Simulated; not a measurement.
Runs of the program on EuMo. Symmetry: Pm-3m, No. 221, cubic system. Conventional cell: a = 3.531 Å, b = 3.531 Å, c = 3.531 Å, α = 90.00°, β = 90.00°, γ = 90.00°. Eu (site symmetry m-3m) has 8 Mo at 3.06 Å as nearest neighbours. Mo (site symmetry m-3m) has 8 Eu at 3.06 Å as nearest neighbours. The cell was built by a generator and needn't be a form met in nature.

```csv
task,level,spin,cell,cutoff (eV),points for each segment of the path,gap on the mesh (eV),pressure (GPa),moment (μB),relaxed volume (Å³/atom)
band structure,PBEsol,"collinear, ferromagnetic start",as given,420,14,none,(a),5.64,-
relaxation of cell and atoms,BLYP,"collinear, ferromagnetic start",relaxed,420,-,none,0.0,4.40,24.60
single point,r2SCAN,"collinear, random start",as given,500,-,none,6.0,4.10,-
relaxation of cell and atoms,revPBE,"collinear, ferromagnetic start",relaxed,420,-,none,0.0,3.99,24.44
single point,r2SCAN,"collinear, ferrimagnetic start",as given,500,-,none,6.0,4.10,-
single point,r2SCAN,"non-collinear, random start",as given,500,-,none,(b),8.98,-
relaxation of cell and atoms,RPBE,"collinear, ferromagnetic start",relaxed,420,-,none,0.0,3.93,24.91
single point,r2SCAN,"collinear, antiferromagnetic start",as given,500,-,none,6.0,4.10,-
```

Alike in all rows: potentials or basis built-in PAW; k mesh 6 × 6 × 6; smearing fermi-dirac 0.05 eV.

Q: Fill in the values left out.

A: (a) -5.6; (b) 5.2.

Caveats: spin-orbit coupling is left out, which moves the levels of the heavy elements; without U or exact exchange the f levels are misplaced, which can close gaps and shift moments and volumes; the PAW data sets come from PBE, with cores solved anew for the run's functional, which leaves a small shift of forces and pressure; the starting moments weren't kept (some runs); the magnetic or orbital state may not be the lowest (some runs); the plane-wave basis is chosen anew once the cell has moved, so the energies of steps on either side of that aren't comparable (some runs).

A k mesh can miss the band edges, and the runs leave out spin-orbit coupling on Eu, Mo.

A gap of «none» marks a metal or a gap under the smearing width.

Wall times with 2 atoms in the input: PBEsol band structure, 6.2 s; r2SCAN single point (4 runs), 7.8 s to 13 min each; BLYP cell relaxation, 14 s; revPBE cell relaxation, 17 s; RPBE cell relaxation, 18 s. They ran on 2 threads of Arm Neoverse V1 or Arm Neoverse V2. Launch command: `dft run input.yaml --threads 2 --pin off --max-ram 5632MiB --backend cpu --events-out ev --progress --plain --runs-dir out`. The times give a sense of scale, and aren't a controlled comparison. The hosts were shared with other jobs. The program was a development build.
